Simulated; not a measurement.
# SrAlGe: a trial structure relaxed

Where does SrAlGe go from the start given, CrCoGe type (P6_3/mmc, No. 194)?

Computed with an electronic-structure code (DFT PBE, scalar-relativistic, plane waves, PAW, unless a step's input says otherwise).

### Step 1. The starting structure

It takes space group P6_3/mmc (No. 194, hexagonal). The conventional cell has a = 5.168 Å, b = 5.168 Å, c = 6.498 Å, α = 90.00°, β = 90.00°, γ = 120.00°. Sr (site symmetry -6m2) is surrounded by 5 Ge at 2.98 to 3.25 Å and 6 Al at 3.40 Å. Around Al (site symmetry -3m) lie 2 Al at 3.25 Å and 6 Ge at 3.40 Å and 6 Sr at 3.40 Å. Around Ge (site symmetry -6m2) lie 5 Sr at 2.98 to 3.25 Å and 6 Al at 3.40 Å.

As a file:

```
CELL_PARAMETERS angstrom
5.16837 0.00000 0.00000
-2.58418 4.47594 0.00000
0.00000 0.00000 6.49834
ATOMIC_POSITIONS crystal
Sr 0.33333 0.66667 0.25000
Sr 0.66667 0.33333 0.75000
Al 0.00000 0.00000 0.00000
Al 0.00000 0.00000 0.50000
Ge 0.33333 0.66667 0.75000
Ge 0.66667 0.33333 0.25000
```

### Step 2. Quick check of gap, pressure and forces

The input, input.yaml:

```yaml
crystal:
  lattice:
    - [5.1683651678, 0.0, 0.0]
    - [-2.584182584, 4.4759355314, 0.0]
    - [0.0, 0.0, 6.4983449166]
  atoms:
    - { symbol: Sr, position: [0.3333333333, 0.6666666667, 0.25] }
    - { symbol: Sr, position: [0.6666666667, 0.3333333333, 0.75] }
    - { symbol: Al, position: [0.0, 0.0, 0.0] }
    - { symbol: Al, position: [0.0, 0.0, 0.5] }
    - { symbol: Ge, position: [0.3333333333, 0.6666666667, 0.75] }
    - { symbol: Ge, position: [0.6666666667, 0.3333333333, 0.25] }
basis:
  ecutwfc: 420
kpoints:
  mp_grid: { grid: [6, 6, 4] }
hamiltonian:
  xc: pbe
scf:
  occupations: { method: gaussian, width: 0.1 }
  lower_state_search: "off"
output:
  forces: true
  stress: true
  eigenvalues: true
```

On the command line:

```bash
$ dft run input.yaml --threads 1 --pin off --max-ram 2560MiB --backend cpu --events-out ev --progress --plain --runs-dir out
```

The log of the run (excerpt; [...] marks lines left out):

```text
[...]
SCF converged after 7 iterations
Free energy (F): -16753.918331 eV
[...]
E sigma→0 (E₀):  -16753.909978 eV
Entropy (-TS):   -0.016707 eV (-2.784 meV/atom)
Fermi energy:    8.022345 eV
[...]
--- Forces (eV/Å), atoms counted from 1 ---
  atom   1  Sr    -0.00000000     0.00000000     0.00000000
  atom   2  Sr     0.00000000    -0.00000000     0.00000000
  atom   3  Al     0.00000000     0.00000000     0.00000000
  atom   4  Al    -0.00000000     0.00000000     0.00000000
  atom   5  Ge    -0.00000000     0.00000000     0.00000000
  atom   6  Ge     0.00000000    -0.00000000     0.00000000
[...]
--- Stress (GPa, compression-positive) ---
        0.539480      -0.000000       0.000000
       -0.000000       0.539480       0.000000
        0.000000       0.000000      -1.470650
  P = ⅓ Tr σ = -0.1306 GPa (-1.306 kbar)
--- Band table (eV; the first three rows and the last of 21) ---
[...]
```

Wall time 7.5 s (1 thread of Arm Neoverse V1, shared host); peak memory 0.41 GiB.

The probe gives pressure -0.1 GPa, largest force 0.00 eV/Å, gap on this mesh none (metal). The gap decides the next run's mesh: 12×12×6 points.

### Step 3. The relaxation

input.yaml, as its differences from that of step 2:

```diff
@@ -15,3 +15,3 @@
 kpoints:
-  mp_grid: { grid: [6, 6, 4] }
+  mp_grid: { grid: [12, 12, 6] }
 hamiltonian:
@@ -20,3 +20,2 @@
   occupations: { method: gaussian, width: 0.1 }
-  lower_state_search: "off"
 output:
@@ -25 +24,6 @@
   eigenvalues: true
+relax:
+  adjacent_minimum: "off"
+  f_tol: 0.01
+  max_steps: 80
+  cell: { stress_tol: 0.05 }
```

On the command line:

```bash
$ dft run input.yaml --threads 1 --pin off --max-ram 2560MiB --backend cpu --events-out ev --progress --plain --runs-dir out
```

The log of the run:

```text
Warning: RAYON_NUM_THREADS=1 ignored (pool sized by the plan → 1); use --threads N
Engine: dft, aarch64-unknown-linux-gnu
Pseudopotentials: kind: paw
Pseudopotential: Sr, paw, valence charge 10, recommended cutoff 420 eV (normal), Sr.paw
Pseudopotential: Al, paw, valence charge 3, recommended cutoff 420 eV (normal), Al.paw
Pseudopotential: Ge, paw, valence charge 14, recommended cutoff 420 eV (normal), Ge.paw
Functional definition: PBE
  parameter kappa = 0.804
  parameter beta = 0.06672455060314922
  exchange = pbe_x(kappa = kappa, mu = beta*pi^2/3)
  correlation = pbe_c(beta = beta)
Crystal: 6 atoms, lattice volume = 150.328 Å³
Basis set: ecut = 420 eV, 2919 PW (Γ), exchange–correlation on 72×72×90 points (8 copies of the dense FFT grid, shifted against one another)
Bands: 33, of which v1, the nominal top of the filled ones, is band 27 counted from 1 (26 counted from 0)
Symmetry: 24 space group operations
Space group: P63/mmc (ITA 194), of the structure as read, at distance tolerance 5.3e-5 Å
k-points: 76 of 864
Non-local potential: Sr, projectors of the file, l = 0: 3, l = 1: 2, l = 2: 2
Non-local potential: Al, projectors of the file, l = 0: 2, l = 1: 2, l = 2: 1
Non-local potential: Ge, projectors of the file, l = 0: 2, l = 1: 2, l = 2: 3, l = 3: 1
PAW form: soft (Blöchl's): semilocal exchange-correlation on the pseudo side does not see the compensation charge
PAW one-centre angular grid: Sr, 110 points (default); XC on 64 Gauss nodes
PAW one-centre angular grid: Al, 110 points (default); XC on 64 Gauss nodes
PAW one-centre angular grid: Ge, 590 points (default); XC on 64 Gauss nodes
Initial density: superposition of atomic densities (neutral atoms: chi_scale 0, normalization atom), corrected by the library's trained network
Initial wavefunctions: pseudopotential atomic-orbital guess
Functional: x = pbe(κ = 0.804, μ = 0.2195149727645171), c = pbe(β = 0.06672455060314922)
SCF iter   1: F=—  HF=-16753.924481 eV  |F-HF|=—  |Δ(HF+E_count)|=         —  Δρ=2.23e-3  dr2=2.05e-2  ethr=1.77e-3  ⟨swp⟩=9.6  Hψ=13246  notcnv=0
preconditioner: auto → Kerker (q_TF=auto, 2.300 Å⁻¹)  [metal: Δε(μ)=0.008 eV  Ē_g=5.384 eV  σ=0.100 eV  W_gap=0.05  n_scr=22 (ndim 8)  ℏωp=12.8 eV  f_vac=0.000  D(μ)=3.42/eV (n_scr^D=22)]
SCF iter   2: F=—  HF=-16753.922050 eV  |F-HF|=—  |Δ(HF+E_count)|=   2.43e-3  Δρ=1.17e-3  dr2=5.56e-3  ethr=3.80e-5  ⟨swp⟩=1.6  Hψ=3649  notcnv=0  defer=3
SCF iter   3: F=—  HF=-16753.921068 eV  |F-HF|=—  |Δ(HF+E_count)|=   9.82e-4  Δρ=2.14e-4  dr2=8.89e-5  ethr=1.03e-5  ⟨swp⟩=2.0  Hψ=3048  notcnv=0  defer=3
SCF iter   4: F=—  HF=-16753.921048 eV  |F-HF|=—  |Δ(HF+E_count)|=   2.02e-5  Δρ=1.26e-4  dr2=1.74e-5  ethr=1.65e-7  ⟨swp⟩=2.0  Hψ=4350  notcnv=0  defer=3
SCF iter   5: F=—  HF=-16753.921025 eV  |F-HF|=—  |Δ(HF+E_count)|=   2.28e-5  Δρ=4.04e-5  dr2=2.96e-6  ethr=3.23e-8  ⟨swp⟩=2.0  Hψ=4342  notcnv=0  defer=3
SCF iter   6: F=—  HF=-16753.921025 eV  |F-HF|=—  |Δ(HF+E_count)|=   7.42e-8  Δρ=1.07e-5  dr2=2.08e-7  ethr=5.49e-9  ⟨swp⟩=3.0  Hψ=4550  notcnv=0  defer=3
SCF iter   7: F=-16753.921025 eV  HF=-16753.921025 eV  |F-HF|=1.42e-9  |Δ(HF+E_count)|=   1.98e-8  Δρ=1.97e-6  dr2=8.13e-9  ethr=1.85e-10  ⟨swp⟩=10.4  Hψ=13496  notcnv=0
SCF 1 converged in 7 iterations: F = -16753.921025 eV  dr2 = 8.13e-9
relax step   1: F+E_penalty+E_count = -16753.92102518 eV  Δ(F+E_penalty+E_count) = +0.000e0 eV  max|allowed force component| = 3.007e-16 eV/Å  Δτ_max = 0.0000 Å  P = +0.074 GPa  Ω = 150.328 Å³  (7 SCF iters, dr2 threshold 1.00e-7 eV, accepted)
Crystal: 6 atoms, lattice volume = 150.088 Å³
Basis set: ecut = 420 eV, 2943 PW (Γ), exchange–correlation on 72×72×90 points (8 copies of the dense FFT grid, shifted against one another)
Initial density: handed on by an earlier stage of this run
Initial wavefunctions: those handed on with the density
iter 1 solved again at ethr=1.06e-5 eV; its pass at ethr=3.10e-3 eV (dr2=5.74e-3 eV) is discarded
SCF iter   1: F=—  HF=-16753.954985 eV  |F-HF|=—  |Δ(HF+E_count)|=         —  Δρ=1.58e-3  dr2=6.38e-3  ethr=1.06e-5  ⟨swp⟩=2.5  Hψ=15773  notcnv=0
preconditioner: auto → Kerker (q_TF=auto, 2.301 Å⁻¹)  [metal: Δε(μ)=0.008 eV  Ē_g=5.369 eV  σ=0.100 eV  W_gap=0.05  n_scr=22 (ndim 8)  ℏωp=12.9 eV  f_vac=0.000  D(μ)=4.21/eV (n_scr^D=22)]
SCF iter   2: F=—  HF=-16753.953880 eV  |F-HF|=—  |Δ(HF+E_count)|=   1.11e-3  Δρ=1.05e-3  dr2=2.87e-3  ethr=1.06e-5  ⟨swp⟩=1.0  Hψ=2508  notcnv=0
SCF iter   3: F=—  HF=-16753.953033 eV  |F-HF|=—  |Δ(HF+E_count)|=   8.47e-4  Δρ=1.77e-4  dr2=3.69e-5  ethr=5.31e-6  ⟨swp⟩=2.2  Hψ=3479  notcnv=0
SCF iter   4: F=—  HF=-16753.952973 eV  |F-HF|=—  |Δ(HF+E_count)|=   6.03e-5  Δρ=1.04e-4  dr2=1.27e-5  ethr=6.83e-8  ⟨swp⟩=2.0  Hψ=4542  notcnv=0
SCF iter   5: F=—  HF=-16753.952976 eV  |F-HF|=—  |Δ(HF+E_count)|=   2.78e-6  Δρ=3.24e-5  dr2=1.63e-6  ethr=2.34e-8  ⟨swp⟩=2.3  Hψ=4298  notcnv=0
SCF iter   6: F=-16753.952976 eV  HF=-16753.952976 eV  |F-HF|=9.78e-9  |Δ(HF+E_count)|=   3.57e-7  Δρ=6.59e-6  dr2=7.56e-8  ethr=1.11e-9  ⟨swp⟩=7.3  Hψ=10992  notcnv=0
SCF 2 converged in 6 iterations: F = -16753.952976 eV  dr2 = 7.56e-8
relax step   2: F+E_penalty+E_count = -16753.95297618 eV  Δ(F+E_penalty+E_count) = -3.195e-2 eV  max|allowed force component| = 1.110e-16 eV/Å  Δτ_max = 0.0000 Å  P = +0.196 GPa  Ω = 150.088 Å³  energy of the carried Pulay correction = +2.721e-5 eV  (6 SCF iters, dr2 threshold 6.00e-7 eV, accepted)
Crystal: 6 atoms, lattice volume = 151.006 Å³
Basis set: ecut = 420 eV, 2991 PW (Γ), exchange–correlation on 72×72×90 points (8 copies of the dense FFT grid, shifted against one another)
iter 1 solved again at ethr=5.32e-7 eV; its pass at ethr=3.10e-3 eV (dr2=2.87e-4 eV) is discarded
SCF iter   1: F=—  HF=-16753.954159 eV  |F-HF|=—  |Δ(HF+E_count)|=         —  Δρ=2.89e-4  dr2=2.02e-4  ethr=5.32e-7  ⟨swp⟩=3.1  Hψ=14100  notcnv=0
preconditioner: auto → Kerker (q_TF=auto, 2.299 Å⁻¹)  [metal: Δε(μ)=0.008 eV  Ē_g=5.349 eV  σ=0.100 eV  W_gap=0.05  n_scr=22 (ndim 8)  ℏωp=12.8 eV  f_vac=0.000  D(μ)=4.17/eV (n_scr^D=22)]
SCF iter   2: F=—  HF=-16753.954045 eV  |F-HF|=—  |Δ(HF+E_count)|=   1.14e-4  Δρ=1.85e-4  dr2=8.40e-5  ethr=3.75e-7  ⟨swp⟩=2.0  Hψ=4365  notcnv=0
SCF iter   3: F=—  HF=-16753.954023 eV  |F-HF|=—  |Δ(HF+E_count)|=   2.23e-5  Δρ=6.19e-5  dr2=6.82e-6  ethr=1.56e-7  ⟨swp⟩=2.1  Hψ=4160  notcnv=0
SCF iter   4: F=—  HF=-16753.954018 eV  |F-HF|=—  |Δ(HF+E_count)|=   4.84e-6  Δρ=1.75e-5  dr2=6.33e-7  ethr=1.26e-8  ⟨swp⟩=2.0  Hψ=4425  notcnv=0
SCF iter   5: F=-16753.954018 eV  HF=-16753.954018 eV  |F-HF|=6.04e-10  |Δ(HF+E_count)|=   2.49e-8  Δρ=4.32e-6  dr2=3.18e-8  ethr=4.39e-10  ⟨swp⟩=7.1  Hψ=12273  notcnv=0
SCF 3 converged in 5 iterations: F = -16753.954018 eV  dr2 = 3.18e-8
relax step   3: F+E_penalty+E_count = -16753.95401808 eV  Δ(F+E_penalty+E_count) = -1.042e-3 eV  max|allowed force component| = 4.780e-17 eV/Å  Δτ_max = 0.0000 Å  P = -0.019 GPa  Ω = 151.006 Å³  energy of the carried Pulay correction = -8.976e-5 eV  (5 SCF iters, dr2 threshold 2.37e-7 eV, accepted)
Crystal: 6 atoms, lattice volume = 150.936 Å³
iter 1 solved again at ethr=1.48e-8 eV; its pass at ethr=3.10e-3 eV (dr2=8.01e-6 eV) is discarded
SCF iter   1: F=—  HF=-16753.954121 eV  |F-HF|=—  |Δ(HF+E_count)|=         —  Δρ=5.16e-5  dr2=7.27e-6  ethr=1.48e-8  ⟨swp⟩=3.0  Hψ=14045  notcnv=0
preconditioner: auto → Kerker (q_TF=auto, 2.299 Å⁻¹)  [metal: Δε(μ)=0.007 eV  Ē_g=5.351 eV  σ=0.100 eV  W_gap=0.04  n_scr=22 (ndim 8)  ℏωp=12.8 eV  f_vac=0.000  D(μ)=4.15/eV (n_scr^D=22)]
SCF iter   2: F=—  HF=-16753.954048 eV  |F-HF|=—  |Δ(HF+E_count)|=   7.35e-5  Δρ=3.39e-5  dr2=3.21e-6  ethr=1.35e-8  ⟨swp⟩=1.0  Hψ=2508  notcnv=0
SCF iter   3: F=—  HF=-16753.954047 eV  |F-HF|=—  |Δ(HF+E_count)|=   8.41e-7  Δρ=1.07e-5  dr2=1.57e-7  ethr=5.95e-9  ⟨swp⟩=2.0  Hψ=4396  notcnv=0
SCF iter   4: F=—  HF=-16753.954047 eV  |F-HF|=—  |Δ(HF+E_count)|=   1.56e-7  Δρ=3.76e-6  dr2=1.83e-8  ethr=2.91e-10  ⟨swp⟩=2.0  Hψ=4437  notcnv=0
SCF iter   5: F=-16753.954047 eV  HF=-16753.954047 eV  |F-HF|=1.97e-9  |Δ(HF+E_count)|=   8.92e-9  Δρ=1.14e-6  dr2=1.65e-9  ethr=1.55e-11  ⟨swp⟩=5.1  Hψ=9534  notcnv=0
SCF 4 converged in 5 iterations: F = -16753.954047 eV  dr2 = 1.65e-9
relax step   4: F+E_penalty+E_count = -16753.95404682 eV  Δ(F+E_penalty+E_count) = -2.874e-5 eV  max|allowed force component| = 1.372e-16 eV/Å  Δτ_max = 0.0000 Å  P = +0.005 GPa  Ω = 150.936 Å³  energy of the carried Pulay correction = -8.100e-5 eV  (5 SCF iters, dr2 threshold 8.37e-9 eV, accepted)
Initial wavefunctions: pseudopotential atomic-orbital guess (no wavefunctions were taken with the density)
iter 1 solved again at ethr=1.73e-7 eV; its pass at ethr=3.10e-3 eV (dr2=9.36e-5 eV) is discarded
SCF iter   1: F=—  HF=-16753.952342 eV  |F-HF|=—  |Δ(HF+E_count)|=         —  Δρ=4.51e-4  dr2=6.44e-6  ethr=1.73e-7  ⟨swp⟩=4.0  Hψ=20992  notcnv=0
preconditioner: auto → Kerker (q_TF=auto, 2.299 Å⁻¹)  [metal: Δε(μ)=0.006 eV  Ē_g=5.351 eV  σ=0.100 eV  W_gap=0.04  n_scr=22 (ndim 8)  ℏωp=12.8 eV  f_vac=0.000  D(μ)=4.15/eV (n_scr^D=22)]
SCF iter   2: F=—  HF=-16753.953740 eV  |F-HF|=—  |Δ(HF+E_count)|=   1.40e-3  Δρ=2.28e-4  dr2=1.63e-6  ethr=1.19e-8  ⟨swp⟩=2.3  Hψ=3703  notcnv=0
SCF iter   3: F=—  HF=-16753.954235 eV  |F-HF|=—  |Δ(HF+E_count)|=   4.95e-4  Δρ=2.23e-6  dr2=1.86e-9  ethr=3.03e-9  ⟨swp⟩=2.1  Hψ=3432  notcnv=0
SCF iter   4: F=—  HF=-16753.954235 eV  |F-HF|=—  |Δ(HF+E_count)|=   3.21e-8  Δρ=7.70e-7  dr2=7.55e-10  ethr=1.00e-12  ⟨swp⟩=8.7  Hψ=14530  notcnv=0
SCF iter   5: F=—  HF=-16753.954235 eV  |F-HF|=—  |Δ(HF+E_count)|=  2.22e-10  Δρ=2.75e-7  dr2=1.06e-10  ethr=1.40e-12  ⟨swp⟩=2.0  Hψ=4418  notcnv=0
SCF iter   6: F=-16753.954235 eV  HF=-16753.954235 eV  |F-HF|=3.64e-12  |Δ(HF+E_count)|=  5.09e-11  Δρ=5.86e-8  dr2=7.24e-12  ethr=1.00e-12  ⟨swp⟩=5.0  Hψ=9227  notcnv=0
SCF 5 converged in 6 iterations: F = -16753.954235 eV  dr2 = 7.24e-12
relax step   5: F+E_penalty+E_count = -16753.95423488 eV  Δ(F+E_penalty+E_count) = -1.881e-4 eV  max|allowed force component| = 1.557e-16 eV/Å  Δτ_max = 0.0000 Å  P = +0.006 GPa  Ω = 150.936 Å³  stress off target by 6.34e-3 GPa  SCF on the basis re-selected at this cell (its energy is not comparable with the rows above)  (6 SCF iters)
basis re-selected at this cell: Δ(F+E_penalty+E_count) = -1.881e-4 eV, ΔP = +0.001 GPa vs the last step (what re-selecting the basis moved, of the pressure what is left beyond the Pulay correction that the steps carried, after the strain that the cell walked since its last selection, with what the two solves' SCF thresholds leave and, on support functions, any second-order correction that the steps lacked; it is no measure of the basis error at this ecutwfc). This SCF's stress stands 6.34e-3 GPa from its target on what of the cell is left free (relax.cell.stress_tol is 5.00e-2 GPa) and its largest allowed force component is 1.56e-16 eV/Å (relax.f_tol is 1.00e-2 eV/Å): within both
SCF converged after 6 iterations
Free energy (F): -16753.954235 eV
Harris-Foulkes:  -16753.954235 eV  (|F-HF|=3.64e-12)
Internal energy: -16753.933477 eV  (E = F + TS)
E sigma→0 (E₀):  -16753.943856 eV
Entropy (-TS):   -0.020757 eV (-3.460 meV/atom)
Fermi energy:    7.949419 eV
--- Per-component energies (eV) ---
  E_band       = -466.411772
  E_kinetic    = 753.167254
  E_local      = -6708.276459  (includes V_loc(G=0)·N_el)
  E_nonlocal   = 1256.399930
  E_hartree    = 2722.054731
  E_xc         = -574.873117
  E_vxc        = -507.951561  (∫ρ·V_xc dr)
  E_paw        = -10357.527076  (= ΣΔE_a)
  E_vpaw       = -703.860898  (= ΣTr[D̂ρ^β])
  E_aug_tail   = 0.000532  (compensation charges beyond the density's cutoff)
  E_ewald      = -3844.879272
  E_smearing   = -0.020757  (= −TS)
  E_closure    = -0.000000  (closes the sum)
  Σ components = -16753.954235   (vs F -16753.954235, Δ=0.00e0)
--- Forces (eV/Å), atoms counted from 1 ---
  atom   1  Sr    -0.00000000    -0.00000000     0.00000000
  atom   2  Sr     0.00000000     0.00000000    -0.00000000
  atom   3  Al     0.00000000     0.00000000     0.00000000
  atom   4  Al     0.00000000    -0.00000000     0.00000000
  atom   5  Ge     0.00000000    -0.00000000     0.00000000
  atom   6  Ge     0.00000000     0.00000000    -0.00000000
  max |Σ_I F_I| component: 1.85e-17 eV/Å
--- Stress (GPa, compression-positive) ---
        0.006068      -0.000000       0.000000
        0.000000       0.006068       0.000000
        0.000000       0.000000       0.006336
  P = ⅓ Tr σ = 0.0062 GPa (0.062 kbar)
--- Band table (eV; the first three rows and the last of 76) ---
  k-point 0: bands = ["-26.9760", "-26.9628", "-16.3423", "-16.3423", "-16.3423", "-16.3423", "-16.2870", "-16.2870", "-16.2849", "-16.2849", "-16.2844", "-16.2828", "-9.1575", "-9.1575", "-9.1409", "-9.1010", "-9.1010", "-8.9656", "-1.2563", "0.0649", "4.1489", "4.1734", "5.7932", "5.7932", "6.5539", "6.5539", "7.0155", "9.0260", "9.3609", "9.3609", "9.6586", "9.7510", "9.7510"]
  k-point 1: bands = ["-26.9751", "-26.9637", "-16.3423", "-16.3423", "-16.3423", "-16.3423", "-16.2868", "-16.2868", "-16.2851", "-16.2851", "-16.2847", "-16.2833", "-9.1536", "-9.1536", "-9.1313", "-9.1047", "-9.1047", "-8.9797", "-1.1551", "0.0080", "4.1050", "4.1876", "5.8115", "5.8115", "6.4497", "6.4497", "7.1167", "8.2639", "9.4935", "9.4935", "9.6002", "9.7709", "9.7709"]
  k-point 2: bands = ["-26.9727", "-26.9660", "-16.3423", "-16.3423", "-16.3423", "-16.3423", "-16.2865", "-16.2865", "-16.2854", "-16.2854", "-16.2852", "-16.2844", "-9.1431", "-9.1431", "-9.1148", "-9.1148", "-9.1036", "-9.0163", "-0.8803", "-0.1875", "4.0710", "4.2411", "5.8789", "5.8789", "6.2274", "6.2274", "7.0788", "7.3399", "9.7319", "9.7319", "9.8215", "9.8215", "10.0078"]
  k-point 75: bands = ["-26.9682", "-26.9682", "-16.3412", "-16.3412", "-16.3395", "-16.3395", "-16.2870", "-16.2870", "-16.2861", "-16.2861", "-16.2855", "-16.2855", "-9.2315", "-9.2315", "-9.1654", "-9.1654", "-9.0024", "-9.0024", "0.3000", "0.3000", "2.8292", "2.8292", "4.6231", "4.6231", "7.3733", "7.3733", "8.7983", "8.7983", "9.1326", "9.1326", "9.2706", "9.2706", "12.0167"]
--- Relaxed structure (4 steps of the walk, 4 accepted, 1 SCFs on fresh bases) ---
  F+E_penalty+E_count = -16753.95423488 eV   max|allowed force component| = 1.557e-16 eV/Å   (the final SCF, on the basis selected at the relaxed cell)
  cell:  # Å, volume = 150.9357 Å³
    - [5.247458477787144, 5.861855274784269e-11, 0.0]
    - [-2.623729238944337, 4.544432347038378, 0.0]
    - [0.0, 0.0, 6.329409461971729]
  atoms:
    - { symbol: Sr, position: [0.3333333333333333, 0.6666666666666665, 0.24999999999999997] }
    - { symbol: Sr, position: [0.6666666666666665, 0.33333333333333326, 0.7499999999999998] }
    - { symbol: Al, position: [8.396521869812402e-35, 5.976186836822126e-35, 0.0] }
    - { symbol: Al, position: [8.586955064141479e-35, 4.1833307857405395e-35, 0.49999999999999994] }
    - { symbol: Ge, position: [0.3333333333333333, 0.6666666666666665, 0.7499999999999998] }
    - { symbol: Ge, position: [0.6666666666666665, 0.33333333333333326, 0.24999999999999997] }
```

Run time: 2.2 min. Hardware: 1 thread of Arm Neoverse V1, shared host; peak memory 0.57 GiB.

The steps of the relaxation:

| step | energy from step 1 (eV/cell) | largest force component (eV/Å) | pressure (GPa) | volume (Å³) |
| --- | --- | --- | --- | --- |
| 1 | 0.0000 | 0.0000 | 0.07 | 150.33 |
| 2 | -0.0320 | 0.0000 | 0.20 | 150.09 |
| 3 | -0.0330 | 0.0000 | -0.02 | 151.01 |
| 4 | -0.0330 | 0.0000 | 0.00 | 150.94 |
| 5 | -0.0332 | 0.0000 | 0.01 | 150.94 |

Step 1 is the start. Step 5 repeats the geometry before it on a plane-wave basis chosen anew for that cell, so its energy need not be comparable with the rows above.

|  | before | after | change |
| --- | --- | --- | --- |
| a (Å) | 5.168 | 5.247 | +1.5 % |
| b (Å) | 5.168 | 5.247 | +1.5 % |
| c (Å) | 6.498 | 6.329 | -2.6 % |
| volume (Å³/atom) | 25.05 | 25.16 | +0.4 % |
| shortest distance (Å) | 2.984 | 3.030 | +1.5 % |
| space group (0.01 Å) | P6_3/mmc | P6_3/mmc | same |

The run keeps the 24 symmetry operations of the start, so it could not have lowered the symmetry.

### Step 4. Changed: xc_grid 1, mp_grid.grid [8, 8, 4]

The input, input.yaml:

```yaml
crystal:
  lattice:
    - [5.2474584778, 1.0e-10, 0.0]
    - [-2.6237292389, 4.544432347, 0.0]
    - [0.0, 0.0, 6.329409462]
  atoms:
    - { symbol: Sr, position: [0.3333333333, 0.6666666667, 0.25] }
    - { symbol: Sr, position: [0.6666666667, 0.3333333333, 0.75] }
    - { symbol: Al, position: [0.0, 0.0, 0.0] }
    - { symbol: Al, position: [0.0, 0.0, 0.5] }
    - { symbol: Ge, position: [0.3333333333, 0.6666666667, 0.75] }
    - { symbol: Ge, position: [0.6666666667, 0.3333333333, 0.25] }
basis:
  ecutwfc: 420
  xc_grid: 1
kpoints:
  mp_grid: { grid: [8, 8, 4] }
hamiltonian:
  xc: pbe
scf:
  occupations: { method: gaussian, width: 0.1 }
output:
  forces: true
  eigenvalues: true
  stress: true
```

On the command line:

```bash
$ dft run input.yaml --threads 1 --pin off --max-ram 2560MiB --backend cpu --events-out ev --progress --plain --runs-dir out
```

The log of the run (excerpt; [...] marks lines left out):

```text
Warning: RAYON_NUM_THREADS=1 ignored (pool sized by the plan → 1); use --threads N
[...]
[... 5 set-up lines as earlier in the session ...]
[...]
Crystal: 6 atoms, lattice volume = 150.936 Å³
Basis set: ecut = 420 eV, 2991 PW (Γ)
Bands: 33, of which v1, the nominal top of the filled ones, is band 27 counted from 1 (26 counted from 0)
[... 2 set-up lines as earlier in the session ...]
k-points: 30 of 256
[...]
SCF iter   1: F=—  HF=-16753.970751 eV  |F-HF|=—  |Δ(HF+E_count)|=         —  Δρ=2.40e-3  dr2=2.32e-2  ethr=1.77e-3  ⟨swp⟩=9.6  Hψ=5139  notcnv=0
[...]
SCF iter   7: F=-16753.966752 eV  HF=-16753.966752 eV  |F-HF|=8.04e-10  |Δ(HF+E_count)|=   1.50e-9  Δρ=2.30e-6  dr2=1.03e-8  ethr=1.85e-10  ⟨swp⟩=10.2  Hψ=5298  notcnv=0
[...]
SCF converged after 7 iterations
Free energy (F): -16753.966752 eV
[...]
E sigma→0 (E₀):  -16753.958453 eV
Entropy (-TS):   -0.016596 eV (-2.766 meV/atom)
Fermi energy:    7.921697 eV
[...]
--- Forces (eV/Å), atoms counted from 1 ---
  atom   1  Sr     0.00000000    -0.00000000     0.00000000
  atom   2  Sr    -0.00000000     0.00000000     0.00000000
  atom   3  Al    -0.00000000     0.00000000     0.00000000
  atom   4  Al     0.00000000    -0.00000000     0.00000000
  atom   5  Ge     0.00000000    -0.00000000     0.00000000
  atom   6  Ge    -0.00000000     0.00000000     0.00000000
[...]
--- Stress (GPa, compression-positive) ---
       -0.093332       0.000000       0.000000
        0.000000      -0.093332       0.000000
        0.000000       0.000000      -0.065262
  P = ⅓ Tr σ = -0.0840 GPa (-0.840 kbar)
--- Band table (eV; the first three rows and the last of 30) ---
[...]
```

Run time: 10 s. Hardware: 1 thread of Arm Neoverse V1, shared host; peak memory 0.41 GiB.

```csv
run,ending,energy change,pressure (GPa),gap (eV),force (eV/Å),cycles,time
step 3,converged,0,0.0,0.00,0.00,-,2.2 min
variant,converged,-2.1 meV/atom,-0.1,0.00,0.00,7,10 s
```

Changing the numerical grids and k-point mesh moves the energy by -2.1 meV/atom. The mesh and an integration grid changed together, so this run can't say which moved the energy.

(Part 1 of 2 ends here.)
